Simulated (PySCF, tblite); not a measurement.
# C₃H₁₂B₂Si: geometry, infrared bands and NMR shifts

Aim: predict the infrared bands and NMR shifts of C₃H₁₂B₂Si (`BCB[SiH](C)C`).

Programs: tblite 0.8.0 and PySCF 2.14.0, with density-fitted response routines of our own. Each step states its level of theory. These are calculated values for one molecule in the gas phase, unless marked as measured. Atoms count from 0, in the outputs and in this text.

## 1. The molecule as given

18 atoms, charge 0, multiplicity 1; geometry from: force field or distance geometry start.

Bonds of the start (Å): B0–C1 1.59, C1–B2 1.59, B2–Si3 1.96, Si3–C4 1.84, Si3–C5 1.88, B0–H6 1.17, B0–H7 1.19, C1–H8 1.11, C1–H9 1.10, B2–H10 1.19, Si3–H11 1.49, C4–H12 1.12, C4–H13 1.10, C4–H14 1.12, C5–H15 1.12, C5–H16 1.10, C5–H17 1.09.

## 2. Relaxing the molecule with GFN2-xTB

What the job is given:

```
{"job": {"kind": "relax", "xc": "GFN2-xTB", "basis": "xTB"}, "charge": 0, "multiplicity": 1}
B      3.155100     0.309600     0.294900
C      1.651400     0.798600     0.464000
B      0.737400    -0.400800     0.975300
Si    -1.164100    -0.181800     0.563200
C     -1.535200     1.339300    -0.399300
C     -1.791000    -1.745700    -0.274700
H      3.410600    -0.790900     0.589300
H      3.762600     0.790600    -0.606900
H      1.600100     1.591600     1.233100
H      1.309900     1.125000    -0.532500
H      1.202800    -1.487600     0.887200
H     -1.859700    -0.129400     1.878100
H     -1.871300     2.130200     0.324400
H     -2.365000     1.147100    -1.101400
H     -0.631400     1.753200    -0.911500
H     -1.328900    -2.585000     0.302200
H     -1.413800    -1.829000    -1.306600
H     -2.878400    -1.828700    -0.184600
```

Command:

```
$ OMP_NUM_THREADS=1 python probes_run.py task.json out
```

This one command runs all jobs of the session in turn.

Log:

```text
step      E/eV     max force
  0    -452.85802    2.228
  1    -453.12467    1.305
  2    -453.30301    0.908
  3    -453.41306    0.911
  4    -453.47869    0.456
  5    -453.50266    0.375
  6    -453.52788    0.515
  7    -453.55694    0.576
  8    -453.58425    0.522
  9    -453.60854    0.503
 10    -453.63472    0.436
 11    -453.66053    0.575
 12    -453.68204    0.480
 13    -453.69847    0.377
 14    -453.71163    0.247
 15    -453.72428    0.430
 16    -453.73720    0.411
 17    -453.74774    0.320
 18    -453.75493    0.186
 19    -453.76117    0.235
 20    -453.76862    0.297
 21    -453.77656    0.346
 22    -453.78354    0.247
 23    -453.78893    0.161
 24    -453.79400    0.229
 25    -453.80132    0.290
 26    -453.81205    0.363
 27    -453.82283    0.282
 28    -453.83131    0.255
 29    -453.83735    0.164
 30    -453.84236    0.146
 31    -453.84559    0.155
 32    -453.84983    0.148
 33    -453.85345    0.181
 34    -453.85781    0.193
 35    -453.86273    0.179
 36    -453.86828    0.228
 37    -453.87384    0.270
 38    -453.87955    0.264
 39    -453.88515    0.189
 40    -453.88970    0.121
 41    -453.89235    0.128
 42    -453.89417    0.116
 43    -453.89583    0.102
 44    -453.90036    0.119
 45    -453.90352    0.123
 46    -453.90936    0.169
 47    -453.91319    0.170
 48    -453.91556    0.112
 49    -453.91732    0.090
 50    -453.91922    0.121
 51    -453.92096    0.137
 52    -453.92255    0.108
 53    -453.92427    0.094
 54    -453.92627    0.121
 55    -453.92821    0.117
 56    -453.93039    0.113
 57    -453.93238    0.108
 58    -453.93417    0.102
 59    -453.93589    0.105
 60    -453.93809    0.092
 61    -453.94078    0.101
 62    -453.94333    0.098
 63    -453.94526    0.097
 64    -453.94683    0.126
 65    -453.94825    0.108
 66    -453.94952    0.089
 67    -453.95037    0.078
 68    -453.95094    0.071
 69    -453.95157    0.064
 70    -453.95249    0.085
 71    -453.95353    0.075
 72    -453.95425    0.044
 73    -453.95472    0.046
 74    -453.95520    0.057
 75    -453.95589    0.066
 76    -453.95679    0.082
 77    -453.95778    0.084
 78    -453.95865    0.071
 79    -453.95933    0.064
 80    -453.95999    0.087
 81    -453.96086    0.067
 82    -453.96195    0.065
 83    -453.96308    0.062
 84    -453.96422    0.071
 85    -453.96549    0.080
 86    -453.96664    0.084
 87    -453.96804    0.077
 88    -453.96897    0.068
 89    -453.96998    0.061
 90    -453.97067    0.066
 91    -453.97201    0.103
 92    -453.97368    0.113
 93    -453.97516    0.075
 94    -453.97599    0.054
 95    -453.97647    0.049
 96    -453.97708    0.061
 97    -453.97824    0.093
 98    -453.97963    0.108
 99    -453.98076    0.085
100    -453.98099    0.147
101    -453.98184    0.063
102    -453.98218    0.043
103    -453.98274    0.034
104    -453.98301    0.046
105    -453.98318    0.042
106    -453.98330    0.040
107    -453.98349    0.035
108    -453.98379    0.062
109    -453.98416    0.065
110    -453.98452    0.045
111    -453.98485    0.047
112    -453.98527    0.068
113    -453.98590    0.107
114    -453.98671    0.110
115    -453.98740    0.063
116    -453.98787    0.043
117    -453.98826    0.058
118    -453.98882    0.093
119    -453.98960    0.100
120    -453.99053    0.065
121    -453.99123    0.063
122    -453.99190    0.078
123    -453.99269    0.081
124    -453.99413    0.080
125    -453.99524    0.080
126    -453.99608    0.078
127    -453.99679    0.068
128    -453.99746    0.060
129    -453.99825    0.057
130    -453.99882    0.063
131    -453.99939    0.056
132    -453.99985    0.048
133    -454.00022    0.046
134    -454.00052    0.043
135    -454.00086    0.041
136    -454.00136    0.048
137    -454.00169    0.038
138    -454.00210    0.047
139    -454.00243    0.048
140    -454.00284    0.076
141    -454.00318    0.049
142    -454.00389    0.047
143    -454.00464    0.037
144    -454.00497    0.033
145    -454.00522    0.036
146    -454.00544    0.040
147    -454.00566    0.035
148    -454.00589    0.027
149    -454.00612    0.033
150    -454.00634    0.031
151    -454.00652    0.036
152    -454.00676    0.045
153    -454.00716    0.050
154    -454.00775    0.061
155    -454.00848    0.073
156    -454.00906    0.065
157    -454.00952    0.055
158    -454.00992    0.054
159    -454.01043    0.037
160    -454.01076    0.038
161    -454.01106    0.036
162    -454.01131    0.031
163    -454.01154    0.031
164    -454.01169    0.031
165    -454.01182    0.027
166    -454.01192    0.026
167    -454.01203    0.022
168    -454.01218    0.020
169    -454.01234    0.029
170    -454.01251    0.026
171    -454.01268    0.030
172    -454.01287    0.029
173    -454.01308    0.039
174    -454.01334    0.044
175    -454.01360    0.052
176    -454.01385    0.039
177    -454.01402    0.031
178    -454.01414    0.030
179    -454.01420    0.022
180    -454.01423    0.012
181    -454.01426    0.014
182    -454.01428    0.015
183    -454.01431    0.016
184    -454.01434    0.015
185    -454.01438    0.012
186    -454.01441    0.013
187    -454.01443    0.008
```

Hardware: 1 thread of Arm Neoverse V2, shared host.

Relaxation path: (not every step is listed)

```csv
step,energy from step 0 (eV),largest force (eV/Å)
0,0.0000,2.2275
1,-0.2666,1.3046
2,-0.4450,0.9079
3,-0.5550,0.9109
4,-0.6207,0.4557
5,-0.6446,0.3746
6,-0.6699,0.5148
7,-0.6989,0.5758
8,-0.7262,0.5223
25,-0.9433,0.2901
42,-1.0361,0.1156
59,-1.0779,0.1050
76,-1.0988,0.0822
93,-1.1171,0.0754
110,-1.1265,0.0455
127,-1.1388,0.0677
144,-1.1470,0.0334
161,-1.1530,0.0357
178,-1.1561,0.0297
182,-1.1563,0.0146
183,-1.1563,0.0161
184,-1.1563,0.0145
185,-1.1564,0.0124
186,-1.1564,0.0125
187,-1.1564,0.0085
```

Close pairs (by a distance rule), those that changed most:

```csv
bond,before (Å),after (Å),change (Å)
Si3–C4,1.838,1.913,+0.075
C4–H12,1.123,1.087,-0.037
Si3–C5,1.882,1.917,+0.035
C5–H15,1.118,1.086,-0.032
C4–H14,1.118,1.087,-0.031
B0–C1,1.590,1.568,-0.022
B0–H7,1.189,1.170,-0.019
C1–B2,1.592,1.574,-0.018
```

The end geometry stands in the next job.

## 3. Infrared spectrum with GFN2-xTB

What the job is given:

```
{"job": {"kind": "ir", "xc": "GFN2-xTB", "basis": "xTB"}, "charge": 0, "multiplicity": 1}
B      2.446319     0.080768    -0.311851
C      1.791746     0.807173     0.914125
B      0.676070    -0.179378     1.422855
Si    -1.129010    -0.177165     0.645159
C     -1.488147     1.320099    -0.489797
C     -1.370712    -1.740812    -0.436871
H      3.403057    -0.577845    -0.171803
H      1.970080     0.179665    -1.376244
H      2.532315     0.999003     1.689862
H      1.350282     1.748850     0.587904
H      0.985892    -0.961171     2.243624
H     -2.243319    -0.195971     1.627085
H     -1.460871     2.253699     0.065483
H     -2.467048     1.248608    -0.954162
H     -0.753629     1.392673    -1.287468
H     -1.298824    -2.643448     0.162688
H     -0.612001    -1.802446    -1.212889
H     -2.340958    -1.745985    -0.923637
```

Log:

```text
mode    cm-1     km/mol
  1      30.1      0.31
  2      56.5      0.12
  3     114.1      0.24
  4     120.1      0.37
  5     133.2      0.38
  6     144.5      1.48
  7     171.9      2.29
  8     191.6      2.93
  9     223.5      0.26
 10     312.3      4.12
 11     573.7     62.80
 12     588.2     20.06
 13     630.8     36.50
 14     659.5     28.85
 15     697.9     21.40
 16     734.6     28.72
 17     739.1      4.25
 18     792.4      7.94
 19     806.5     81.33
 20     815.0    113.25
 21     826.7     67.00
 22     846.6    259.66
 23     893.7     18.24
 24     950.2     37.32
 25     999.8    125.36
 26    1059.7     86.02
 27    1064.8    146.60
 28    1131.6     33.60
 29    1202.3     94.74
 30    1363.0      2.74
 31    1372.0      5.32
 32    1474.6      3.56
 33    1492.6      0.18
 34    1495.5      0.26
 35    1497.5      0.29
 36    1502.1      0.28
 37    2083.4    431.61
 38    2603.6    132.52
 39    2632.3     87.14
 40    2662.5    153.52
 41    2980.9     18.29
 42    2989.9     46.18
 43    3025.7     12.98
 44    3031.1     60.46
 45    3032.5     21.48
 46    3038.9     25.86
 47    3041.5      7.87
 48    3044.8     50.98
```

Hardware: 1 thread of Arm Neoverse V2, shared host.

Which atoms move in the most intense modes:

```
cm⁻¹  km/mol                                   atoms
 815   113.2  H12 17 %, H15 15 %, H16 12 %, H11 12 %
 847   259.7            H17 20 %, H13 19 %, Si3 12 %
1000   125.4     C1 45 %, B0 12 %, H10 11 %, B2 11 %
1065   146.6               H8 40 %, C1 19 %, B2 13 %
1202    94.7               H7 40 %, H6 39 %, B0 20 %
2083   431.6                                H11 97 %
2604   132.5                                H10 91 %
2662   153.5               H6 52 %, H7 36 %, B0 11 %
```

## 4. NMR shieldings: PBE0/pcSseg-1

Settings changed since step 3:

```diff
@@ -1,2 +1,2 @@
-{"job": {"kind": "ir", "xc": "GFN2-xTB", "basis": "xTB"}, "charge": 0, "multiplicity": 1}
+{"job": {"kind": "nmr", "xc": "PBE0", "basis": "pcSseg-1"}, "charge": 0, "multiplicity": 1}
 B      2.446319     0.080768    -0.311851
```

Method: GIAO PBE0/pcSseg-1 NMR shielding, non-relativistic, gas phase.

Log:

```text
coarse grid: 14496 points
cycle   1  E = -460.2195859597  dE =  1.088e-01  |g| = 5.037e-01  |ddm| = 3.545e+00
cycle   2  E = -460.2014376761  dE =  1.815e-02  |g| = 5.675e-01  |ddm| = 8.608e-01
cycle   3  E = -460.2865243558  dE = -8.509e-02  |g| = 3.163e-02  |ddm| = 4.833e-01
cycle   4  E = -460.2868165425  dE = -2.922e-04  |g| = 1.199e-02  |ddm| = 6.133e-02
cycle   5  E = -460.2868626316  dE = -4.609e-05  |g| = 3.514e-03  |ddm| = 1.905e-02
cycle   6  E = -460.2868664417  dE = -3.810e-06  |g| = 7.882e-04  |ddm| = 4.936e-03
final grid: 132432 points
cycle   7  E = -460.3180426124  dE = -3.867e-05  |g| = 7.997e-03  |ddm| = 2.743e-02
cycle   8  E = -460.3180370298  dE =  5.583e-06  |g| = 9.330e-03  |ddm| = 1.468e-02
cycle   9  E = -460.3180597960  dE = -2.277e-05  |g| = 4.143e-04  |ddm| = 7.755e-03
cycle  10  E = -460.3180598444  dE = -4.832e-08  |g| = 1.169e-04  |ddm| = 5.830e-04
cycle  11  E = -460.3180598484  dE = -4.097e-09  |g| = 3.608e-05  |ddm| = 1.731e-04
cycle  12  E = -460.3180598489  dE = -4.155e-10  |g| = 7.014e-06  |ddm| = 5.216e-05
converged SCF energy = -460.3180598489

GIAO shielding tensors (ppm)
atom      isotropic    diamagn.    paramagn.     s11        s22        s33       span
  0 B       11.413     193.986    -182.572    -64.736    -34.615    133.592    198.328
  1 C      111.182     256.616    -145.434      1.894    132.805    198.848    196.954
  2 B      -13.035     198.049    -211.084   -124.650    -50.758    136.303    260.953
  3 Si     397.488     881.384    -483.896    361.812    399.953    430.698     68.886
  4 C      192.536     254.761     -62.226    189.580    191.152    196.875      7.296
  5 C      195.391     253.427     -58.035    187.348    191.302    207.524     20.176
  6 H       23.630      30.110      -6.480     16.441     26.810     27.639     11.198
  7 H       23.536      31.332      -7.796     14.395     26.952     29.262     14.867
  8 H       26.874      29.384      -2.510     24.610     26.618     29.394      4.784
  9 H       26.981      33.909      -6.928     23.548     26.758     30.637      7.089
 10 H       21.447      31.285      -9.838     10.572     26.405     27.364     16.791
 11 H       27.239      29.627      -2.388     23.642     25.720     32.354      8.712
 12 H       31.393      31.358       0.035     27.445     27.966     38.770     11.325
 13 H       31.458      30.651       0.807     26.936     29.122     38.316     11.380
 14 H       31.127      33.553      -2.427     27.498     28.004     37.877     10.379
 15 H       31.909      30.427       1.481     26.879     28.488     40.359     13.480
 16 H       31.987      32.852      -0.865     27.124     30.314     38.522     11.398
 17 H       31.557      30.192       1.365     27.113     29.043     38.513     11.400
```

Run time: 23 s. Hardware: 1 thread of Arm Neoverse V2, shared host; peak memory 0.76 GiB.

The references, computed at this level on geometries of the same kind, shield at (ppm): ¹H TMS 31.72, ¹³C TMS 186.9, ²⁹Si TMS 349.2, ¹¹B BF3·OEt2 100.1. Their shielding less the atom's gives the shift. The references are single molecules in the gas phase. Atoms listed in one row are averaged.

```csv
atoms,environment,σ (ppm),δ (ppm),δ scaled to CDCl3
C1,sp3 CH2 bonded to 2 B,111.2,75.7,72.0
"C4, C5",methyl carbon bonded to Si,194.0,-7.0,-8.8
H10,"hydrogen on a boron bonded to C, Si",21.45,10.27,–
"H6, H7",hydrogen on a boron bonded to C,23.58,8.13,–
"H8, H9",hydrogen on an sp3 CH2 bonded to 2 B,26.93,4.79,4.62
H11,"hydrogen on a silicon bonded to 2 C, B",27.24,4.48,–
"H12, H13, H14, H15, H16, H17",hydrogen on a methyl carbon bonded to Si,31.57,0.15,0.24
B2,"boron bonded to C, Si, H",-13.0,113.1,–
B0,"boron bonded to C, 2 H",11.4,88.7,–
Si3,"silicon bonded to 2 C, B, H",397.5,-48.3,–
```

The scaled column applies a straight-line fit of computed shieldings to shifts measured in CDCl3 (root-mean-square error 0.16 ppm for H, 1.9 ppm for C).

The run also stored atomic charges by several schemes (e):

```csv
atoms,Mulliken,IAO,Hirshfeld,ESP fit
B0,0.11,0.08,0.17,0.30
C1,-0.58,-0.53,-0.20,-0.16
B2,-0.06,-0.07,0.10,0.05
Si3,0.61,0.76,0.30,0.59
"C4, C5",-0.62,-0.70,-0.21,-0.52
```

Mayer bond orders: B0–C1 1.02, C1–B2 1.02, B2–Si3 0.96, Si3–C4 0.95, Si3–C5 0.95.

## 5. What came out

| quantity | value |
| --- | --- |
| strongest single infrared mode (GFN2-xTB) | 2083 cm⁻¹, 432 km/mol |
| zero-point energy (GFN2-xTB) | 88.5 kcal/mol |
| ¹³C shifts against TMS (PBE0/pcSseg-1, means over atoms taken as alike) | 75.7, -7.0 ppm |
| ¹H shifts against TMS (PBE0/pcSseg-1, means over atoms taken as alike) | 10.27, 8.13, 4.79, 4.48, 0.15 ppm |
| ¹¹B shifts against BF3·OEt2 (PBE0/pcSseg-1) | 113.1, 88.7 ppm |
| ²⁹Si shifts against TMS (PBE0/pcSseg-1) | -48.3 ppm |

The optimisation took 187 steps and gained 1.156 eV; among the close pairs (by a distance rule), Si3–C4 changed most, from 1.838 to 1.913 Å. All 48 modes are real, so the xTB geometry is a minimum. The strongest single mode, at 2083 cm⁻¹, moves mainly H11. GFN2-xTB is a fitted tight-binding method: band positions and strengths are rough. Its intensities can rank the bands wrongly. At PBE0/pcSseg-1: The largest span, 261 ppm, is at B2, where the paramagnetic term is -211 ppm.
